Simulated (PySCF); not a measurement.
# CH₂BrF₃Ge: core binding energies at several levels of theory, part 2 of 2

PySCF 2.14.0. Atoms count from 0.

**9. X-ray photoelectron lines: SCAN, X2C**

What the job is given:

```
{"job": {"kind": "xps", "basis": "def2-TZVP"}, "charge": 0, "multiplicity": 1}
F      1.454931     0.099020    -1.291548
C      1.029806    -0.122836    -0.046906
F      1.610284     0.773219     0.752538
F      1.463326    -1.338083     0.320971
Ge    -0.961919    -0.069421     0.091862
Br    -1.626708     2.024756    -0.566630
H     -1.555704    -1.106830    -0.865295
H     -1.359292    -0.276530     1.556322
```

Level: delta-SCF UKS SCAN, def2-TZVP on the ionised atom, pcseg-1 elsewhere, spin-free X2C.

What it wrote:

```text
ground state, core basis on atom 0 (F), 137 functions
  cycle   1  E = -5031.53400306  |g| = 8.36e-01
  cycle   2  E = -5031.24896681  |g| = 1.55e+00
  cycle   3  E = -5031.65288079  |g| = 5.96e-02
  cycle   4  E = -5031.65335409  |g| = 4.54e-02
  cycle   5  E = -5031.65369118  |g| = 1.21e-02
  cycle   6  E = -5031.65370781  |g| = 3.22e-03
  cycle   7  E = -5031.65370772  |g| = 1.23e-03
  cycle   8  E = -5031.65371162  |g| = 1.66e-04
  E(ground) = -5031.92313253 Eh
hole in F 1s of atom 0
  cycle   1  E = -5005.25010825  |g| = 2.46e+00
  cycle   2  E = -5003.33583832  |g| = 2.38e+00
  cycle   3  E = -5005.25665971  |g| = 1.17e+00
  cycle   4  E = -5006.08154260  |g| = 3.19e-01
  cycle   5  E = -5006.10161353  |g| = 1.87e-01
  cycle   6  E = -5006.11121560  |g| = 8.15e-02
  cycle   7  E = -5006.11341928  |g| = 1.45e-02
  cycle   8  E = -5006.11347590  |g| = 8.79e-03
  cycle   9  E = -5006.11350790  |g| = 1.44e-03
  cycle  10  E = -5006.11350875  |g| = 4.88e-04
  E(ion) = -5006.38965866 Eh   <S^2> = 0.7565   hole on atom = 1.000   binding energy = 694.801 eV
ground state, core basis on atom 1 (C), 137 functions
  cycle   1  E = -5031.62484562  |g| = 1.00e-01
  cycle   2  E = -5031.62173292  |g| = 1.71e-01
  cycle   3  E = -5031.62631931  |g| = 9.12e-03
  cycle   4  E = -5031.62633184  |g| = 3.31e-03
  cycle   5  E = -5031.62633346  |g| = 8.50e-04
  cycle   6  E = -5031.62633540  |g| = 3.32e-04
  E(ground) = -5031.89326518 Eh
hole in C 1s of atom 1
  cycle   1  E = -5020.13004778  |g| = 1.47e+00
  cycle   2  E = -5011.67069442  |g| = 3.47e+00
  cycle   3  E = -5020.17500567  |g| = 9.12e-01
  cycle   4  E = -5020.57193337  |g| = 5.30e-01
  cycle   5  E = -5020.64537316  |g| = 2.56e-01
  cycle   6  E = -5020.66249306  |g| = 1.15e-01
  cycle   7  E = -5020.66736735  |g| = 2.14e-02
  cycle   8  E = -5020.66749737  |g| = 7.86e-03
  cycle   9  E = -5020.66753772  |g| = 3.79e-03
  cycle  10  E = -5020.66754696  |g| = 1.26e-03
  cycle  11  E = -5020.66754853  |g| = 4.13e-04
  E(ion) = -5020.93734789 Eh   <S^2> = 0.7710   hole on atom = 1.000   binding energy = 298.126 eV
```

Wall time 9.9 s (1 thread of Arm Neoverse V2, shared host); peak memory 0.39 GiB.

Binding energies by hole, beside the orbital energy of the ground state; the difference holds orbital relaxation and, for a density functional, its self-interaction error:

| hole | stands for | environment | ΔSCF (eV) | −ε (eV) | ⟨S²⟩ |
| --- | --- | --- | --- | --- | --- |
| F1s on F0 | F0, F2, F3 | fluorine of a CF3 group | 694.80 | 668.1 | 0.756 |
| C1s on C1 | C1 | CF3 carbon | 298.13 | 280.4 | 0.771 |

Each hole run stands for the others of its class of like atoms.

**10. Core holes by ΔSCF: SCAN, non-relativistic**

Same as in step 9 but for these lines:

```diff
@@ -1,2 +1,2 @@
-{"job": {"kind": "xps", "basis": "def2-TZVP"}, "charge": 0, "multiplicity": 1}
+{"job": {"kind": "xps", "x2c": false}, "charge": 0, "multiplicity": 1}
 F      1.454931     0.099020    -1.291548
```

With the program's defaults for keys left out, this is: delta-SCF UKS SCAN, pcX-2 on the ionised atom, pcseg-1 elsewhere, non-relativistic.

What it wrote:

```text
ground state, core basis on atom 0 (F), 151 functions
  cycle   1  E = -4989.24828116  |g| = 8.37e-01
  cycle   2  E = -4988.98206934  |g| = 1.52e+00
  cycle   3  E = -4989.36381762  |g| = 6.79e-02
  cycle   4  E = -4989.36448313  |g| = 4.41e-02
  cycle   5  E = -4989.36480131  |g| = 1.48e-02
  cycle   6  E = -4989.36482889  |g| = 3.65e-03
  cycle   7  E = -4989.36483821  |g| = 1.45e-03
  cycle   8  E = -4989.36483398  |g| = 1.86e-04
  E(ground) = -4989.63091747 Eh
hole in F 1s of atom 0
  cycle   1  E = -4962.98688896  |g| = 2.57e+00
  cycle   2  E = -4961.11117579  |g| = 2.63e+00
  cycle   3  E = -4963.14165906  |g| = 1.10e+00
  cycle   4  E = -4963.83745098  |g| = 3.41e-01
  cycle   5  E = -4963.86250398  |g| = 1.91e-01
  cycle   6  E = -4963.87280302  |g| = 7.18e-02
  cycle   7  E = -4963.87446663  |g| = 1.38e-02
  cycle   8  E = -4963.87452795  |g| = 7.48e-03
  cycle   9  E = -4963.87455078  |g| = 1.64e-03
  cycle  10  E = -4963.87455043  |g| = 5.90e-04
  cycle  11  E = -4963.87455052  |g| = 2.21e-04
  E(ion) = -4964.14721356 Eh   <S^2> = 0.7571   hole on atom = 1.000   binding energy = 693.447 eV
ground state, core basis on atom 1 (C), 151 functions
  cycle   1  E = -4989.33633841  |g| = 1.04e-01
  cycle   2  E = -4989.33334056  |g| = 1.68e-01
  cycle   3  E = -4989.33773775  |g| = 1.22e-02
  cycle   4  E = -4989.33774795  |g| = 7.37e-03
  cycle   5  E = -4989.33776279  |g| = 1.15e-03
  cycle   6  E = -4989.33775937  |g| = 4.34e-04
  E(ground) = -4989.60091613 Eh
hole in C 1s of atom 1
  cycle   1  E = -4977.84245734  |g| = 1.50e+00
  cycle   2  E = -4968.84235080  |g| = 3.84e+00
  cycle   3  E = -4978.00966195  |g| = 8.35e-01
  cycle   4  E = -4978.29457080  |g| = 5.49e-01
  cycle   5  E = -4978.38062526  |g| = 2.02e-01
  cycle   6  E = -4978.39146949  |g| = 9.61e-02
  cycle   7  E = -4978.39466499  |g| = 2.04e-02
  cycle   8  E = -4978.39479693  |g| = 6.90e-03
  cycle   9  E = -4978.39482074  |g| = 3.74e-03
  cycle  10  E = -4978.39482791  |g| = 1.38e-03
  cycle  11  E = -4978.39483139  |g| = 4.53e-04
  E(ion) = -4978.66127057 Eh   <S^2> = 0.7724   hole on atom = 1.000   binding energy = 297.683 eV
```

Wall time 11 s (1 thread of Arm Neoverse V2, shared host); peak memory 0.44 GiB.

The holes in one table. −ε is the ground-state orbital energy:

| hole | stands for | environment | ΔSCF (eV) | −ε (eV) | ⟨S²⟩ |
| --- | --- | --- | --- | --- | --- |
| F1s on F0 | F0, F2, F3 | fluorine of a CF3 group | 693.45 | 667.5 | 0.757 |
| C1s on C1 | C1 | CF3 carbon | 297.68 | 280.5 | 0.772 |

Each hole run stands for the others of its class of like atoms.

**11. What came out**

The summary covers parts 1 to 2.

| quantity | value |
| --- | --- |
| point group | Cs |
| rotational constants (main isotopes) | 2.84, 0.86, 0.75 GHz |
| F1s binding energies, SCAN/pcX-2 | F0 694.09 eV |
| C1s binding energies, SCAN/pcX-2 | C1 297.78 eV |
| F1s binding energies, B3LYP/pcX-2 | F0 693.74 eV |
| C1s binding energies, B3LYP/pcX-2 | C1 297.79 eV |
| F1s binding energies, PBE0/pcX-2 | F0 693.18 eV |
| C1s binding energies, PBE0/pcX-2 | C1 297.27 eV |
| F1s binding energies, PBE/pcX-2 | F0 692.81 eV |
| C1s binding energies, PBE/pcX-2 | C1 296.49 eV |
| F1s binding energies, HF/pcX-2 | F0 693.43 eV |
| C1s binding energies, HF/pcX-2 | C1 298.35 eV |
| F1s binding energies, SCAN/pcX-1 | F0 694.27 eV |
| C1s binding energies, SCAN/pcX-1 | C1 297.81 eV |
| F1s binding energies, SCAN/def2-TZVP | F0 694.80 eV |
| C1s binding energies, SCAN/def2-TZVP | C1 298.13 eV |
| F1s binding energies, SCAN/pcX-2, non-relativistic | F0 693.45 eV |
| C1s binding energies, SCAN/pcX-2, non-relativistic | C1 297.68 eV |

**Reading.** Single values in the summary come from the first run of each kind that ended normally (SCAN/pcX-2), which need not be the best level. Over 5 steps the energy fell by 0.063 eV; of the close pairs, Ge4–H6 changed most, 1.493 to 1.531 Å. No frequency check was run at this level, so the end point may be a saddle.
